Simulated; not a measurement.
**U-wB97X/def2-TZVPP run of AlH2O (SMILES [O][AlH2])**

What is the electronic atomisation energy of AlH2O at U-wB97X/def2-TZVPP? 

Program for the calculation: unnamed code.

43 further runs of the same task are left out: 1 that didn't finish, 42 set aside as unsound or not needed.

## 1. The structure to begin with

The species is AlH2O (4 atoms), meant as a doublet with charge 0. As SMILES, `[O][AlH2]`. The coordinates come from a PBE0-D4/def2-TZVP relaxation.

Bond lengths: O1–Al2 1.727 Å, Al2–H3 1.578 Å, Al2–H4 1.578 Å. Angles: O1–Al2–H3 115.8°, O1–Al2–H4 115.8°, H3–Al2–H4 128.3°.

## 2. The energy at U-wB97X/def2-TZVPP

Input file in.yaml:

```yaml
crystal:
  periodic: [false, false, false]
  atoms:
    - symbol: O
      position_ang: [0.062600, -0.856300, 1.401400]
    - symbol: Al
      position_ang: [0.011300, 0.029900, -0.080400]
    - symbol: H
      position_ang: [-1.149600, -0.360800, -1.076000]
    - symbol: H
      position_ang: [1.131100, 1.126800, -0.265300]
basis:
  gaussian: {orbitals: def2-TZVPP}
magnetization: {spin_polarized: true, initial_magnetization: 1}
hamiltonian: {xc: {name: wB97X}}
accuracy: high
output: {orbitals: {seedname: orbitals}}
```

The run is started by

```sh
$ dft run in.yaml --threads 1 --pin off --max-ram 3480MiB --events-out events.jsonl --progress --plain --runs-dir runs
```

The program printed:

```text
Warning: RAYON_NUM_THREADS=1 ignored (pool sized by the plan → 1); use --threads N
Functional definition: wB97X
  name "wB97X"
  parameter omega = 0.3/bohr
  parameter cx = 0.157706
  parameter cx1 = 0.726479
  parameter cx2 = 1.04760
  parameter cx3 = -5.70635
  parameter cx4 = 13.2794
  parameter css1 = -4.33879
  parameter css2 = 18.2308
  parameter css3 = -31.7430
  parameter css4 = 17.2901
  parameter cos1 = 2.37031
  parameter cos2 = -11.3995
  parameter cos3 = 6.58405
  parameter cos4 = -3.78132
  exchange = spin_sum(e_x_unif_sr(omega)*poly(b97_u_x, 1 - cx, cx1, cx2, cx3, cx4)) + cx*exact_x_sr(omega)
      + exact_x_lr(omega)
  correlation = spin_sum(e_c_pw_same_spin*poly(b97_u_same, 1, css1, css2, css3, css4))
      + integral(e_c_pw_opposite_spin*poly(b97_u_opposite, 1, cos1, cos2, cos3, cos4))
1584 factors; integrals over basis functions are off by at most 2.8e-9 eV
296 factors; integrals over basis functions are off by at most 1.3e-9 eV
mean field evaluation 1: about -8662.5238 eV, gradient 5.0e1 eV
mean field evaluation 2: about -8558.8090 eV, gradient 1.3e2 eV
mean field evaluation 4: about -8674.5002 eV, gradient 5.9e0 eV
mean field evaluation 8: about -8675.3711 eV, gradient 1.1e0 eV
mean field evaluation 16: about -8675.3933 eV, gradient 2.1e-3 eV
mean field evaluation 32: about -8675.3933 eV, gradient 7.7e-6 eV
mean field -8675.39329446 eV, -318.8148231786 hartree, gradient 9.1e-8 eV, S^2 0.754589; 4 other end points of the search recorded, 0 dependent functions left out
reference -8675.39329161 eV, -318.8148230740 hartree; 12, 11 occupied and 89, 90 virtual orbitals, 1584 factors
Total energy: -8675.39329161 eV, -318.8148230740 hartree
```

It took 67 s on 1 thread of Arm Neoverse V2, shared host; peak memory 0.57 GiB.

## 3. The Al atom

Input file input.yaml:

```yaml
crystal:
  periodic: [false, false, false]
  atoms:
    - {symbol: Al, position_ang: [0.000000, 0.000000, 0.000000]}
basis:
  gaussian:
    orbitals: def2-TZVPP
accuracy: high
magnetization:
  spin_polarized: true
  initial_magnetization: 1
total_charge: 0
hamiltonian:
  xc: {name: wB97X}
```

Run the same way, it converges to -242.35126 Eh (log not shown).

## 4. The H atom, same level

Input file in.yaml:

```yaml
crystal:
  periodic: [false, false, false]
  atoms:
    - {symbol: H, position_ang: [0.000000, 0.000000, 0.000000]}
basis:
  gaussian:
    orbitals: def2-TZVPP
magnetization:
  spin_polarized: true
  initial_magnetization: 1
hamiltonian:
  xc: {name: wB97X}
accuracy: high
```

Run the same way, it converges to -0.50139 Eh (log not shown).

## 5. The O atom, same level

Input file in.yaml:

```yaml
basis:
  gaussian:
    orbitals: def2-TZVPP
crystal:
  periodic: [false, false, false]
  atoms:
    - symbol: O
      position_ang: [0.000000, 0.000000, 0.000000]
magnetization:
  spin_polarized: true
  initial_magnetization: 2
hamiltonian:
  xc: {name: wB97X}
accuracy: high
```

The run is started by

```sh
$ dft run in.yaml --threads 1 --pin off --max-ram 3480MiB --events-out events.jsonl --progress --plain --runs-dir runs
```

The program printed, cut to the lines that bear on the results:

```text
Warning: RAYON_NUM_THREADS=1 ignored (pool sized by the plan → 1); use --threads N
Functional definition: wB97X
  name "wB97X"
[...]
      + exact_x_lr(omega)
[...]
      + integral(e_c_pw_opposite_spin*poly(b97_u_opposite, 1, cos1, cos2, cos3, cos4))
306 factors; integrals over basis functions are off by at most 3.5e-9 eV
100 factors; integrals over basis functions are off by at most 3.9e-10 eV
[...]
mean field -2042.94616302 eV, -75.0768867324 hartree, gradient 7.2e-9 eV, S^2 2.004858; 0 other end points of the search recorded, 0 dependent functions left out
reference -2042.94616231 eV, -75.0768867061 hartree; 5, 3 occupied and 26, 28 virtual orbitals, 306 factors
Total energy: -2042.94616231 eV, -75.0768867061 hartree
```

It took 1.7 s on 1 thread of Arm Neoverse V2, shared host; peak memory 0.14 GiB.

## 6. Outcome

At U-wB97X/def2-TZVPP:

| quantity | value |
| --- | --- |
| molecule: total energy | -318.81482 Eh |
| molecule: HOMO energy (highest over α and β) | -11.45 eV |
| molecule: LUMO energy (lowest over α and β) | -1.95 eV |
| molecule: ⟨S²⟩ | 0.755 |
| Al atom: total energy | -242.35126 Eh |
| Al atom: ⟨S²⟩ | 0.756 |
| H atom: total energy | -0.50139 Eh |
| H atom: ⟨S²⟩ | 0.750 |
| O atom: total energy | -75.07689 Eh |
| O atom: ⟨S²⟩ | 2.005 |
| electronic atomisation energy | 10.446 eV |

Taking the molecule apart into free atoms costs 10.45 eV (1008 kJ/mol), before zero-point energy and without spin-orbit coupling.
